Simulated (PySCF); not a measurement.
# C4H2BrCl: a tour of settings, part 2 of 2

PySCF 2.14.0. Atoms count from 0.

## 5. Ultraviolet spectrum: B97-2/cc-pVTZ in tetrahydrofuran

Job settings and geometry (Å):

```
{"job": {"kind": "uv", "xc": "B97-2", "basis": "cc-pVTZ", "solvent": "tetrahydrofuran", "nstates": 25, "ntriplets": 0, "tda": false, "scf": {"aux": "def2-universal-jkfit"}}, "charge": 0, "multiplicity": 1}
C      1.543883     0.029017     0.205278
C      0.247349    -0.010692     0.039775
C     -1.071213    -0.620355     0.199949
Cl    -1.987311    -1.883769     0.796298
C     -1.013573     0.533461    -0.458235
Br    -1.904904     1.870883    -1.359583
H      2.131962     0.843074    -0.179454
H      2.062864    -0.752206     0.731407
```

Method: TDDFT B97-2/cc-pVTZ, vertical, IEF-PCM tetrahydrofuran (non-equilibrium linear response), core orbitals frozen in the response.

The log of the run:

```text
final grid: 80400 points
cycle   1  E = -3188.5902090105  dE =  1.022e-01  |g| = 4.397e-01  |ddm| = 5.936e+00
cycle   2  E = -3188.5453213260  dE =  4.489e-02  |g| = 5.900e-01  |ddm| = 1.472e+00
cycle   3  E = -3188.6359772203  dE = -9.066e-02  |g| = 9.518e-02  |ddm| = 9.226e-01
cycle   4  E = -3188.6378321581  dE = -1.855e-03  |g| = 4.025e-02  |ddm| = 1.769e-01
cycle   5  E = -3188.6382482518  dE = -4.161e-04  |g| = 8.460e-03  |ddm| = 6.581e-02
cycle   6  E = -3188.6382626804  dE = -1.443e-05  |g| = 3.557e-03  |ddm| = 1.609e-02
cycle   7  E = -3188.6382656427  dE = -2.962e-06  |g| = 1.043e-03  |ddm| = 6.082e-03
cycle   8  E = -3188.6382658643  dE = -2.216e-07  |g| = 3.597e-04  |ddm| = 1.694e-03
cycle   9  E = -3188.6382658945  dE = -3.021e-08  |g| = 7.835e-05  |ddm| = 5.579e-04
cycle  10  E = -3188.6382658960  dE = -1.446e-09  |g| = 1.695e-05  |ddm| = 1.661e-04
cycle  11  E = -3188.6382658960  dE = -6.321e-11  |g| = 9.858e-06  |ddm| = 4.341e-05
converged SCF energy = -3188.6382658960

Static polarisability (au): isotropic 100.641, principal 50.540 118.457 132.925

Singlet excitations
state   eV       nm        f      main configurations
  1   4.4953    275.8   0.06745   H->L 0.97
  2   4.6199    268.4   0.00010   H->L+1 0.99
  3   5.6466    219.6   0.00002   H->L+2 0.99
  4   6.2256    199.2   0.00005   H-1->L 0.98
  5   6.4120    193.4   0.00001   H-2->L 0.98
  6   6.5772    188.5   0.00686   H-1->L+1 0.90
  7   6.8579    180.8   0.21627   H-3->L 0.47, H->L+3 0.29, H-2->L+1 0.21
  8   6.9722    177.8   0.45914   H->L+3 0.64, H-3->L 0.23
  9   7.0520    175.8   0.00042   H-3->L+1 0.96
 10   7.3371    169.0   0.01883   H->L+4 0.98
 11   7.5181    164.9   0.48707   H-2->L+1 0.59, H-3->L 0.21
 12   7.6699    161.7   0.00009   H->L+5 0.94
 13   7.9565    155.8   0.00022   H-5->L 0.97
 14   7.9821    155.3   0.14832   H-2->L+2 0.60, H-1->L+2 0.24, H-4->L 0.10
 15   8.1004    153.1   0.08324   H-4->L 0.33, H-1->L+2 0.28, H-2->L+2 0.28
 16   8.2641    150.0   0.00001   H-1->L+3 0.72, H-2->L+3 0.20
 17   8.2999    149.4   0.00016   H-3->L+2 0.55, H-4->L+1 0.34
 18   8.3443    148.6   0.31789   H-4->L 0.51, H-1->L+2 0.40
 19   8.5097    145.7   0.00011   H-4->L+1 0.61, H-3->L+2 0.35
 20   8.6227    143.8   0.04587   H-5->L+1 0.95
 21   8.7497    141.7   0.00029   H-2->L+3 0.76, H-1->L+3 0.21
 22   9.1269    135.8   0.00009   H->L+6 0.95
 23   9.3012    133.3   0.00013   H-4->L+2 0.77, H->L+7 0.14
 24   9.3219    133.0   0.08183   H-3->L+3 0.92
 25   9.3350    132.8   0.00001   H->L+7 0.80, H-4->L+2 0.13
```

It took 43 s on 1 thread of Intel Xeon Platinum 8488C, shared host; peak memory 1 GiB.

Key values: HOMO -6.13 eV, LUMO -0.80 eV; lowest singlet 4.50 eV.

## 6. Shielding tensors: PBE0/pcSseg-1

Job settings and geometry (Å):

```
{"job": {"kind": "nmr", "xc": "PBE0", "basis": "pcSseg-1", "pop": false, "scf": {"max_cycle": 81}}, "charge": 0, "multiplicity": 1}
C      1.497567     0.028146     0.199120
C      0.239929    -0.010371     0.038582
C     -1.039077    -0.601744     0.193951
Cl    -1.927692    -1.827256     0.772409
C     -0.983166     0.517457    -0.444488
Br    -1.847757     1.814757    -1.318796
H      2.068003     0.817782    -0.174070
H      2.000978    -0.729640     0.709465
```

Method: GIAO PBE0/pcSseg-1 NMR shielding, non-relativistic, gas phase.

The log of the run:

```text
final grid: 80400 points
cycle   1  E = -3186.8367967012  dE =  3.469e-01  |g| = 8.231e-01  |ddm| = 3.473e+00
cycle   2  E = -3186.8013041203  dE =  3.549e-02  |g| = 6.942e-01  |ddm| = 1.183e+00
cycle   3  E = -3186.8858150786  dE = -8.451e-02  |g| = 2.288e-01  |ddm| = 9.270e-01
cycle   4  E = -3186.8981951686  dE = -1.238e-02  |g| = 7.681e-02  |ddm| = 3.248e-01
cycle   5  E = -3186.8994018539  dE = -1.207e-03  |g| = 1.423e-02  |ddm| = 1.057e-01
cycle   6  E = -3186.8994543398  dE = -5.249e-05  |g| = 3.962e-03  |ddm| = 2.300e-02
cycle   7  E = -3186.8994568605  dE = -2.521e-06  |g| = 1.801e-03  |ddm| = 5.607e-03
cycle   8  E = -3186.8994576601  dE = -7.996e-07  |g| = 4.122e-04  |ddm| = 2.293e-03
cycle   9  E = -3186.8994576955  dE = -3.545e-08  |g| = 9.471e-05  |ddm| = 4.644e-04
cycle  10  E = -3186.8994576976  dE = -2.083e-09  |g| = 3.094e-05  |ddm| = 1.220e-04
cycle  11  E = -3186.8994576978  dE = -2.246e-10  |g| = 7.631e-06  |ddm| = 5.250e-05
converged SCF energy = -3186.8994576978

GIAO shielding tensors (ppm)
atom      isotropic    diamagn.    paramagn.     s11        s22        s33       span
  0 C      134.264     255.957    -121.693     65.469    145.267    192.055    126.585
  1 C       65.294     248.932    -183.638    -49.986     61.785    184.083    234.070
  2 C       50.725     248.913    -198.188    -57.531     65.853    143.852    201.383
  3 Cl     791.613    1147.061    -355.448    510.767    888.921    975.152    464.385
  4 C       61.516     248.414    -186.898    -36.596     73.334    147.810    184.407
  5 Br    2228.431    3121.462    -893.031   1533.019   2433.738   2718.536   1185.517
  6 H       28.775      30.238      -1.463     25.133     27.858     33.335      8.202
  7 H       28.787      30.214      -1.427     25.218     27.636     33.507      8.289
```

Wall time 12 s (1 thread of Intel Xeon Platinum 8488C, shared host); peak memory 0.8 GiB.

All coordinates were scaled by 0.97, so these values belong to a distorted geometry and are kept out of the summary. Its HOMO lies at -6.38 eV, against -5.40 eV in step 2 (PW91/pcSseg-1), a different level, so the two don't compare directly.

## 7. Run by run: electronic excitations

Excitations and ground-state properties, with basis size and wall time:

```
                             run  lowest singlet (eV)  brightest (eV)      f  gap (eV)  α (Å³)  μ (D)  functions  time
              mPW1PW91/def2-SVPD                 4.44            7.18  0.308      5.48   12.77   0.70        164  26 s
B97-2/cc-pVTZ in tetrahydrofuran                 4.50            7.52  0.487      5.33   14.91   1.04        225  43 s
```

## 8. Summary of results

What follows sums up all 2 parts.

```
                                quantity                                            value
  ¹³C shifts against TMS (PW91/pcSseg-1)                    146.9, 137.6, 132.1, 61.1 ppm
   ¹H shifts against TMS (PW91/pcSseg-1)                                   3.94, 3.93 ppm
    shieldings of Cl, Br (PW91/pcSseg-1)                        Cl3 700.8, Br5 1986.5 ppm
     lowest singlet (mPW1PW91/def2-SVPD)                      4.44 eV (279 nm), f = 0.050
brightest single state of those computed                     state 13, 7.18 eV, f = 0.308
             range of the lowest singlet                                  4.44 to 4.50 eV
           property runs in this session  5, of which 0 failed and 2 gave unsound results
```

What this shows: Single values in the summary come from the first sound run of each kind (PW91/pcSseg-1; mPW1PW91/def2-SVPD), which need not be the best level. C4 stands next to heavy halogen, whose spin-orbit shielding this run leaves out, so the computed shift lies too far downfield, most of all for carbon beside Br or I. At PW91/pcSseg-1: Shielding is most anisotropic at Br5 (span 1494 ppm, paramagnetic term -1136 ppm). The first singlet state (HOMO→LUMO 0.97) lies at 4.44 eV and is weak; of the 25 states computed, the strongest absorption comes from state 13 at 7.18 eV. At mPW1PW91/def2-SVPD, states above −ε(HOMO) (6.49 eV) lie where TDDFT describes them poorly and they hang on the basis; the brightest is among them. The lowest singlet runs from 4.44 eV (mPW1PW91/def2-SVPD) to 4.50 eV (B97-2/cc-pVTZ in tetrahydrofuran), while the orbital gap spans 5.33 to 5.48 eV. The lowest state need not be the same one in every run. Spin-orbit coupling is left out, which matters for shieldings and couplings at and beside the heavy atoms.
